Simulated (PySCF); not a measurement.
# C₃H₇GeN: core binding energies at several levels of theory

How much do the core binding energies of C₃H₇GeN (`C[CH2][GeH2][C]#N`) depend on the level of theory, and what does each level cost?

Programs: PySCF 2.14.0, with density-fitted response routines of our own. Each step states its level of theory. These are calculated values for one molecule in the gas phase, unless marked as measured. Atoms are numbered from 0 throughout.

## 1. The molecule as given

12 atoms, charge 0, multiplicity 1; geometry from: GFN2-xTB. The atoms were then displaced at random by about 0.01 Å, so the start is not that level's minimum.

Bonds of the start (Å): C0–C1 1.53, C1–Ge2 1.97, Ge2–C3 1.95, C3–N4 1.13, C0–H5 1.10, C0–H6 1.10, C0–H7 1.06, C1–H8 1.07, C1–H9 1.09, Ge2–H10 1.52, Ge2–H11 1.50.

## 2. Optimising the geometry at PBE0-D3(BJ)/def2-SVP

The job: settings as JSON, then the geometry in Å.

```
{"job": {"xc": "PBE0", "basis": "def2-SVP", "d3": "d3bj", "grid": 1, "shake": 0.01, "kind": "geom"}, "charge": 0, "multiplicity": 1}
C     -1.344070    -0.609410     0.552650
C     -0.782560     0.154300    -0.647800
Ge     1.003940     0.882120    -0.271910
C      2.221700    -0.553730     0.224310
N      2.865970    -1.434990     0.512760
H     -2.355210    -0.971300     0.306320
H     -1.450770     0.077980     1.407240
H     -0.709270    -1.412360     0.830070
H     -0.710360    -0.506770    -1.485690
H     -1.436980     0.978500    -0.925460
H      1.049300     1.816760     0.921190
H      1.687980     1.550640    -1.432700
```

Run with:

```sh
OMP_NUM_THREADS=1 python probes_run.py task.json out
```

The driver reads the jobs from task.json and runs them one after another.

The program printed:

```text
step   0  E = -2249.41160933  max force = 0.063931
step   1  E = -2249.41740852  max force = 0.009668
step   2  E = -2249.41775177  max force = 0.001604
step   3  E = -2249.41778587  max force = 0.000884
step   4  E = -2249.41779485  max force = 0.000515
step   5  E = -2249.41779776  max force = 0.000125
optimisation converged
```

Run time: 56 s. Hardware: 1 thread of Arm Neoverse N1, shared host; peak memory 0.51 GiB.

Step by step:

```
step  energy from step 0 (eV)  largest force component (eV/Å)
   0                   0.0000                          3.2875
   1                  -0.1578                          0.4971
   2                  -0.1671                          0.0825
   3                  -0.1681                          0.0455
   4                  -0.1683                          0.0265
   5                  -0.1684                          0.0064
```

Close pairs (by a distance rule), those that changed most:

```
   bond  before (Å)  after (Å)  change (Å)
  C0–H7       1.061      1.101      +0.041
  C1–H8       1.070      1.102      +0.032
Ge2–H11       1.504      1.535      +0.031
  C3–N4       1.129      1.160      +0.031
Ge2–H10       1.516      1.536      +0.020
 C1–Ge2       1.965      1.951      -0.014
  C1–H9       1.088      1.102      +0.014
 Ge2–C3       1.947      1.934      -0.013
```

The next job starts from the end point, and lists it.

```
                         at the end point                value
  point group (found at 0.08 Å tolerance)                   C1
rotational constants (GHz, main isotopes)  4.167, 2.417, 1.657
                        dipole moment (D)                 4.15
```

## 3. Core holes by ΔSCF: SCAN, X2C

The job: settings as JSON, then the geometry in Å.

```
{"job": {"kind": "xps"}, "charge": 0, "multiplicity": 1}
C     -1.229396    -0.647620     0.615650
C     -0.643843     0.114035    -0.566491
Ge     1.130858     0.842590    -0.211670
C      2.261123    -0.654608     0.259270
N      2.902188    -1.579714     0.538842
H     -2.221513    -1.057714     0.371090
H     -1.350535    -0.000492     1.498479
H     -0.586802    -1.491616     0.910779
H     -0.553095    -0.534288    -1.452880
H     -1.288218     0.959088    -0.859907
H      1.155621     1.784053     1.001903
H      1.779951     1.506093    -1.434165
```

Level: delta-SCF UKS SCAN, pcX-2 on the ionised atom, pcseg-1 elsewhere, spin-free X2C.

The program printed:

```text
ground state, core basis on atom 0 (C), 149 functions
  cycle   1  E = -2267.11783363  |g| = 5.28e-01
  cycle   2  E = -2266.90607913  |g| = 1.04e+00
  cycle   3  E = -2267.16442027  |g| = 3.36e-01
  cycle   4  E = -2267.19086895  |g| = 4.81e-02
  cycle   5  E = -2267.19142336  |g| = 1.79e-02
  cycle   6  E = -2267.19151099  |g| = 4.84e-03
  cycle   7  E = -2267.19151870  |g| = 1.18e-03
  cycle   8  E = -2267.19151937  |g| = 4.81e-04
  E(ground) = -2267.33099500 Eh
hole in C 1s of atom 0
  cycle   1  E = -2255.93477747  |g| = 1.50e+00
  cycle   2  E = -2255.36907579  |g| = 1.74e+00
  cycle   3  E = -2256.45002738  |g| = 3.29e-01
  cycle   4  E = -2256.44537591  |g| = 3.21e-01
  cycle   5  E = -2256.49122638  |g| = 8.31e-02
  cycle   6  E = -2256.49429535  |g| = 1.35e-02
  cycle   7  E = -2256.49436394  |g| = 8.12e-03
  cycle   8  E = -2256.49440232  |g| = 2.38e-03
  cycle   9  E = -2256.49440749  |g| = 9.53e-04
  cycle  10  E = -2256.49440790  |g| = 3.41e-04
  E(ion) = -2256.63315398 Eh   <S^2> = 0.7684   hole on atom = 1.000   binding energy = 291.103 eV
ground state, core basis on atom 1 (C), 149 functions
  cycle   1  E = -2267.19312226  |g| = 5.85e-02
  cycle   2  E = -2267.19306964  |g| = 2.42e-02
  cycle   3  E = -2267.19307840  |g| = 2.38e-02
  cycle   4  E = -2267.19318483  |g| = 1.16e-02
  cycle   5  E = -2267.19321693  |g| = 1.01e-03
  cycle   6  E = -2267.19321608  |g| = 2.58e-04
  E(ground) = -2267.33273716 Eh
hole in C 1s of atom 1
  cycle   1  E = -2255.92036624  |g| = 1.51e+00
  cycle   2  E = -2255.08813932  |g| = 1.91e+00
  cycle   3  E = -2256.41773503  |g| = 4.33e-01
  cycle   4  E = -2256.34297926  |g| = 5.65e-01
  cycle   5  E = -2256.49831118  |g| = 9.12e-02
  cycle   6  E = -2256.50192441  |g| = 1.93e-02
  cycle   7  E = -2256.50212263  |g| = 7.13e-03
  cycle   8  E = -2256.50215384  |g| = 1.81e-03
  cycle   9  E = -2256.50215627  |g| = 8.70e-04
  cycle  10  E = -2256.50215777  |g| = 4.13e-04
  E(ion) = -2256.64069625 Eh   <S^2> = 0.7701   hole on atom = 1.000   binding energy = 290.945 eV
ground state, core basis on atom 3 (C), 149 functions
  cycle   1  E = -2267.19683742  |g| = 5.79e-02
  cycle   2  E = -2267.19661786  |g| = 3.61e-02
  cycle   3  E = -2267.19598668  |g| = 6.36e-02
  cycle   4  E = -2267.19690237  |g| = 6.90e-03
  cycle   5  E = -2267.19691370  |g| = 7.29e-04
  cycle   6  E = -2267.19691522  |g| = 2.62e-04
  E(ground) = -2267.33837747 Eh
hole in C 1s of atom 3
  cycle   1  E = -2255.92817418  |g| = 1.50e+00
  cycle   2  E = -2250.58961471  |g| = 2.72e+00
  cycle   3  E = -2255.48756653  |g| = 1.24e+00
  cycle   4  E = -2256.20419288  |g| = 7.99e-01
  cycle   5  E = -2256.43252745  |g| = 3.38e-01
  cycle   6  E = -2256.47592880  |g| = 1.10e-01
  cycle   7  E = -2256.48290081  |g| = 2.35e-02
  cycle   8  E = -2256.48336934  |g| = 9.60e-03
  cycle   9  E = -2256.48349189  |g| = 6.20e-03
  cycle  10  E = -2256.48356110  |g| = 3.84e-03
  cycle  11  E = -2256.48361464  |g| = 2.08e-03
  cycle  12  E = -2256.48362450  |g| = 5.63e-04
  cycle  13  E = -2256.48362605  |g| = 3.12e-04
  E(ion) = -2256.62337968 Eh   <S^2> = 0.8260   hole on atom = 1.000   binding energy = 291.570 eV
ground state, core basis on atom 4 (N), 149 functions
  cycle   1  E = -2267.20602963  |g| = 7.51e-02
  cycle   2  E = -2267.20496805  |g| = 7.40e-02
  cycle   3  E = -2267.20461531  |g| = 8.39e-02
  cycle   4  E = -2267.20616109  |g| = 3.96e-03
  cycle   5  E = -2267.20616640  |g| = 8.51e-04
  cycle   6  E = -2267.20616736  |g| = 2.19e-04
  E(ground) = -2267.34438370 Eh
hole in N 1s of atom 4
  cycle   1  E = -2251.61735337  |g| = 1.84e+00
  cycle   2  E = -2248.29135384  |g| = 2.75e+00
  cycle   3  E = -2251.87815949  |g| = 7.98e-01
  cycle   4  E = -2252.08200341  |g| = 7.51e-01
  cycle   5  E = -2252.29116424  |g| = 2.86e-01
  cycle   6  E = -2252.32257803  |g| = 5.97e-02
  cycle   7  E = -2252.32449203  |g| = 2.38e-02
  cycle   8  E = -2252.32494011  |g| = 1.09e-02
  cycle   9  E = -2252.32508112  |g| = 5.71e-03
  cycle  10  E = -2252.32514939  |g| = 2.39e-03
  cycle  11  E = -2252.32515778  |g| = 1.06e-03
  cycle  12  E = -2252.32515821  |g| = 3.78e-04
  E(ion) = -2252.46309955 Eh   <S^2> = 0.8206   hole on atom = 1.000   binding energy = 404.940 eV
```

It took 41 s on 1 thread of Arm Neoverse N1, shared host; peak memory 0.52 GiB.

The holes in one table. −ε is the ground-state orbital energy:

```
     hole  stands for           environment  ΔSCF (eV)  −ε (eV)   ⟨S²⟩
C1s on C0          C0         methyl carbon     291.10    274.0  0.768
C1s on C1          C1  sp3 CH2 bonded to Ge     290.95    274.4  0.770
C1s on C3          C3        nitrile carbon     291.57    274.3  0.826
N1s on N4          N4      nitrile nitrogen     404.94    386.0  0.821
```

## 4. Core holes by ΔSCF: B3LYP, X2C

Settings changed since step 3:

```diff
@@ -1,2 +1,2 @@
-{"job": {"kind": "xps"}, "charge": 0, "multiplicity": 1}
+{"job": {"kind": "xps", "xc": "B3LYP"}, "charge": 0, "multiplicity": 1}
 C     -1.229396    -0.647620     0.615650
```

Level: delta-SCF UKS B3LYP, pcX-2 on the ionised atom, pcseg-1 elsewhere, spin-free X2C.

The program printed:

```text
ground state, core basis on atom 0 (C), 149 functions
  cycle   1  E = -2267.31588641  |g| = 4.73e-01
  cycle   2  E = -2267.16186370  |g| = 9.34e-01
  cycle   3  E = -2267.36644224  |g| = 2.03e-01
  cycle   4  E = -2267.37552585  |g| = 4.16e-02
  cycle   5  E = -2267.37590623  |g| = 1.24e-02
  cycle   6  E = -2267.37594595  |g| = 2.30e-03
  cycle   7  E = -2267.37594874  |g| = 5.38e-04
  cycle   8  E = -2267.37594953  |g| = 1.33e-04
  E(ground) = -2267.37970931 Eh
hole in C 1s of atom 0
  cycle   1  E = -2256.12272462  |g| = 1.51e+00
  cycle   2  E = -2255.68765952  |g| = 1.67e+00
  cycle   3  E = -2256.64683716  |g| = 2.59e-01
  cycle   4  E = -2256.66226898  |g| = 1.64e-01
  cycle   5  E = -2256.67312259  |g| = 4.85e-02
  cycle   6  E = -2256.67418018  |g| = 4.00e-03
  cycle   7  E = -2256.67419241  |g| = 1.57e-03
  cycle   8  E = -2256.67419553  |g| = 8.49e-04
  cycle   9  E = -2256.67419580  |g| = 3.96e-04
  E(ion) = -2256.67801708 Eh   <S^2> = 0.7598   hole on atom = 1.000   binding energy = 291.208 eV
ground state, core basis on atom 1 (C), 149 functions
  cycle   1  E = -2267.37704320  |g| = 4.20e-02
  cycle   2  E = -2267.37700797  |g| = 1.75e-02
  cycle   3  E = -2267.37700836  |g| = 1.72e-02
  cycle   4  E = -2267.37707933  |g| = 4.33e-03
  cycle   5  E = -2267.37708446  |g| = 5.53e-04
  cycle   6  E = -2267.37708446  |g| = 9.13e-05
  E(ground) = -2267.38086602 Eh
hole in C 1s of atom 1
  cycle   1  E = -2256.10961058  |g| = 1.52e+00
  cycle   2  E = -2255.45707957  |g| = 1.83e+00
  cycle   3  E = -2256.64152883  |g| = 3.11e-01
  cycle   4  E = -2256.63946301  |g| = 3.10e-01
  cycle   5  E = -2256.68184115  |g| = 5.59e-02
  cycle   6  E = -2256.68322580  |g| = 9.24e-03
  cycle   7  E = -2256.68327496  |g| = 2.48e-03
  cycle   8  E = -2256.68327880  |g| = 8.52e-04
  cycle   9  E = -2256.68328175  |g| = 4.04e-04
  E(ion) = -2256.68712924 Eh   <S^2> = 0.7609   hole on atom = 1.000   binding energy = 290.991 eV
ground state, core basis on atom 3 (C), 149 functions
  cycle   1  E = -2267.38181529  |g| = 4.78e-02
  cycle   2  E = -2267.38122407  |g| = 5.82e-02
  cycle   3  E = -2267.38173846  |g| = 3.34e-02
  cycle   4  E = -2267.38196411  |g| = 8.37e-03
  cycle   5  E = -2267.38198046  |g| = 8.09e-04
  cycle   6  E = -2267.38198101  |g| = 9.93e-05
  E(ground) = -2267.38576349 Eh
hole in C 1s of atom 3
  cycle   1  E = -2256.11651436  |g| = 1.51e+00
  cycle   2  E = -2254.48917049  |g| = 2.18e+00
  cycle   3  E = -2256.54186721  |g| = 4.44e-01
  cycle   4  E = -2256.62569668  |g| = 2.53e-01
  cycle   5  E = -2256.65540582  |g| = 1.17e-01
  cycle   6  E = -2256.66011831  |g| = 5.63e-02
  cycle   7  E = -2256.66154835  |g| = 8.27e-03
  cycle   8  E = -2256.66164193  |g| = 4.55e-03
  cycle   9  E = -2256.66169435  |g| = 2.98e-03
  cycle  10  E = -2256.66172098  |g| = 1.37e-03
  cycle  11  E = -2256.66172624  |g| = 3.92e-04
  E(ion) = -2256.66545222 Eh   <S^2> = 0.7836   hole on atom = 1.000   binding energy = 291.715 eV
ground state, core basis on atom 4 (N), 149 functions
  cycle   1  E = -2267.38880832  |g| = 6.12e-02
  cycle   2  E = -2267.38733927  |g| = 9.00e-02
  cycle   3  E = -2267.38876776  |g| = 3.65e-02
  cycle   4  E = -2267.38905464  |g| = 1.23e-03
  cycle   5  E = -2267.38905323  |g| = 2.26e-04
  E(ground) = -2267.39281497 Eh
hole in N 1s of atom 4
  cycle   1  E = -2251.80823638  |g| = 1.85e+00
  cycle   2  E = -2249.74049531  |g| = 2.55e+00
  cycle   3  E = -2252.30156044  |g| = 5.53e-01
  cycle   4  E = -2252.39505213  |g| = 4.44e-01
  cycle   5  E = -2252.49201064  |g| = 1.78e-01
  cycle   6  E = -2252.50411809  |g| = 2.90e-02
  cycle   7  E = -2252.50449184  |g| = 1.41e-02
  cycle   8  E = -2252.50460990  |g| = 4.05e-03
  cycle   9  E = -2252.50462795  |g| = 1.77e-03
  cycle  10  E = -2252.50463898  |g| = 6.67e-04
  cycle  11  E = -2252.50463902  |g| = 2.84e-04
  E(ion) = -2252.50838634 Eh   <S^2> = 0.7776   hole on atom = 1.000   binding energy = 405.026 eV
```

Run time: 55 s. Hardware: 1 thread of Arm Neoverse N1, shared host; peak memory 0.59 GiB.

The holes in one table. −ε is the ground-state orbital energy:

| hole | stands for | environment | ΔSCF (eV) | −ε (eV) | ⟨S²⟩ |
| --- | --- | --- | --- | --- | --- |
| C1s on C0 | C0 | methyl carbon | 291.21 | 277.3 | 0.760 |
| C1s on C1 | C1 | sp3 CH2 bonded to Ge | 290.99 | 277.7 | 0.761 |
| C1s on C3 | C3 | nitrile carbon | 291.71 | 277.6 | 0.784 |
| N1s on N4 | N4 | nitrile nitrogen | 405.03 | 389.8 | 0.778 |

## 5. X-ray photoelectron lines: PBE0, X2C

Settings changed since step 4:

```diff
@@ -1,2 +1,2 @@
-{"job": {"kind": "xps", "xc": "B3LYP"}, "charge": 0, "multiplicity": 1}
+{"job": {"kind": "xps", "xc": "PBE0"}, "charge": 0, "multiplicity": 1}
 C     -1.229396    -0.647620     0.615650
```

With the program's defaults for keys left out, this is: delta-SCF UKS PBE0, pcX-2 on the ionised atom, pcseg-1 elsewhere, spin-free X2C.

The program printed:

```text
ground state, core basis on atom 0 (C), 149 functions
  cycle   1  E = -2266.79162399  |g| = 4.24e-01
  cycle   2  E = -2266.68291546  |g| = 8.09e-01
  cycle   3  E = -2266.83488351  |g| = 1.54e-01
  cycle   4  E = -2266.84012312  |g| = 3.70e-02
  cycle   5  E = -2266.84042792  |g| = 9.25e-03
  cycle   6  E = -2266.84044985  |g| = 1.63e-03
  cycle   7  E = -2266.84045411  |g| = 4.25e-04
  E(ground) = -2266.84351029 Eh
hole in C 1s of atom 0
  cycle   1  E = -2255.60936077  |g| = 1.51e+00
  cycle   2  E = -2255.30622632  |g| = 1.55e+00
  cycle   3  E = -2256.13513943  |g| = 2.44e-01
  cycle   4  E = -2256.15218776  |g| = 1.30e-01
  cycle   5  E = -2256.15880550  |g| = 4.33e-02
  cycle   6  E = -2256.15964865  |g| = 3.79e-03
  cycle   7  E = -2256.15966265  |g| = 1.62e-03
  cycle   8  E = -2256.15966314  |g| = 8.17e-04
  cycle   9  E = -2256.15966483  |g| = 3.52e-04
  E(ion) = -2256.16276547 Eh   <S^2> = 0.7629   hole on atom = 1.000   binding energy = 290.638 eV
ground state, core basis on atom 1 (C), 149 functions
  cycle   1  E = -2266.84224856  |g| = 5.82e-02
  cycle   2  E = -2266.84223857  |g| = 1.55e-02
  cycle   3  E = -2266.84222765  |g| = 1.69e-02
  cycle   4  E = -2266.84229263  |g| = 3.85e-03
  cycle   5  E = -2266.84229750  |g| = 5.14e-04
  cycle   6  E = -2266.84229770  |g| = 9.21e-05
  E(ground) = -2266.84538051 Eh
hole in C 1s of atom 1
  cycle   1  E = -2255.59408240  |g| = 1.52e+00
  cycle   2  E = -2255.09800229  |g| = 1.71e+00
  cycle   3  E = -2256.13029330  |g| = 2.90e-01
  cycle   4  E = -2256.13931898  |g| = 2.47e-01
  cycle   5  E = -2256.16574407  |g| = 4.93e-02
  cycle   6  E = -2256.16682943  |g| = 7.27e-03
  cycle   7  E = -2256.16686289  |g| = 2.46e-03
  cycle   8  E = -2256.16686916  |g| = 9.26e-04
  cycle   9  E = -2256.16686900  |g| = 3.76e-04
  E(ion) = -2256.16999905 Eh   <S^2> = 0.7644   hole on atom = 1.000   binding energy = 290.492 eV
ground state, core basis on atom 3 (C), 149 functions
  cycle   1  E = -2266.84674658  |g| = 6.31e-02
  cycle   2  E = -2266.84631993  |g| = 5.21e-02
  cycle   3  E = -2266.84648381  |g| = 4.57e-02
  cycle   4  E = -2266.84691450  |g| = 1.04e-02
  cycle   5  E = -2266.84694248  |g| = 6.25e-04
  cycle   6  E = -2266.84694256  |g| = 8.00e-05
  E(ground) = -2266.85000628 Eh
hole in C 1s of atom 3
  cycle   1  E = -2255.60052714  |g| = 1.51e+00
  cycle   2  E = -2254.51001511  |g| = 1.97e+00
  cycle   3  E = -2256.01351025  |g| = 5.38e-01
  cycle   4  E = -2256.10137715  |g| = 3.13e-01
  cycle   5  E = -2256.14129693  |g| = 9.51e-02
  cycle   6  E = -2256.14582295  |g| = 3.41e-02
  cycle   7  E = -2256.14651077  |g| = 8.44e-03
  cycle   8  E = -2256.14668072  |g| = 5.37e-03
  cycle   9  E = -2256.14680729  |g| = 2.70e-03
  cycle  10  E = -2256.14683671  |g| = 1.33e-03
  cycle  11  E = -2256.14683718  |g| = 3.93e-04
  E(ion) = -2256.14984110 Eh   <S^2> = 0.8018   hole on atom = 1.000   binding energy = 291.166 eV
ground state, core basis on atom 4 (N), 149 functions
  cycle   1  E = -2266.85353963  |g| = 7.84e-02
  cycle   2  E = -2266.85232073  |g| = 8.30e-02
  cycle   3  E = -2266.85312427  |g| = 5.60e-02
  cycle   4  E = -2266.85379272  |g| = 1.27e-03
  cycle   5  E = -2266.85379437  |g| = 2.64e-04
  E(ground) = -2266.85682596 Eh
hole in N 1s of atom 4
  cycle   1  E = -2251.28979561  |g| = 1.85e+00
  cycle   2  E = -2249.73507029  |g| = 2.36e+00
  cycle   3  E = -2251.83038846  |g| = 5.08e-01
  cycle   4  E = -2251.93559122  |g| = 2.90e-01
  cycle   5  E = -2251.97961441  |g| = 1.40e-01
  cycle   6  E = -2251.98772746  |g| = 2.23e-02
  cycle   7  E = -2251.98798736  |g| = 1.23e-02
  cycle   8  E = -2251.98809980  |g| = 4.32e-03
  cycle   9  E = -2251.98813216  |g| = 2.32e-03
  cycle  10  E = -2251.98815057  |g| = 5.99e-04
  cycle  11  E = -2251.98815085  |g| = 2.01e-04
  E(ion) = -2251.99115556 Eh   <S^2> = 0.7877   hole on atom = 1.000   binding energy = 404.515 eV
```

Run time: 53 s. Hardware: 1 thread of Arm Neoverse N1, shared host; peak memory 0.59 GiB.

Binding energies by hole, beside the orbital energy of the ground state; the difference holds orbital relaxation and, for a density functional, its self-interaction error:

```
     hole  stands for           environment  ΔSCF (eV)  −ε (eV)   ⟨S²⟩
C1s on C0          C0         methyl carbon     290.64    278.6  0.763
C1s on C1          C1  sp3 CH2 bonded to Ge     290.49    279.1  0.764
C1s on C3          C3        nitrile carbon     291.17    279.0  0.802
N1s on N4          N4      nitrile nitrogen     404.52    391.6  0.788
```

(Continued in part 2 of 3.)
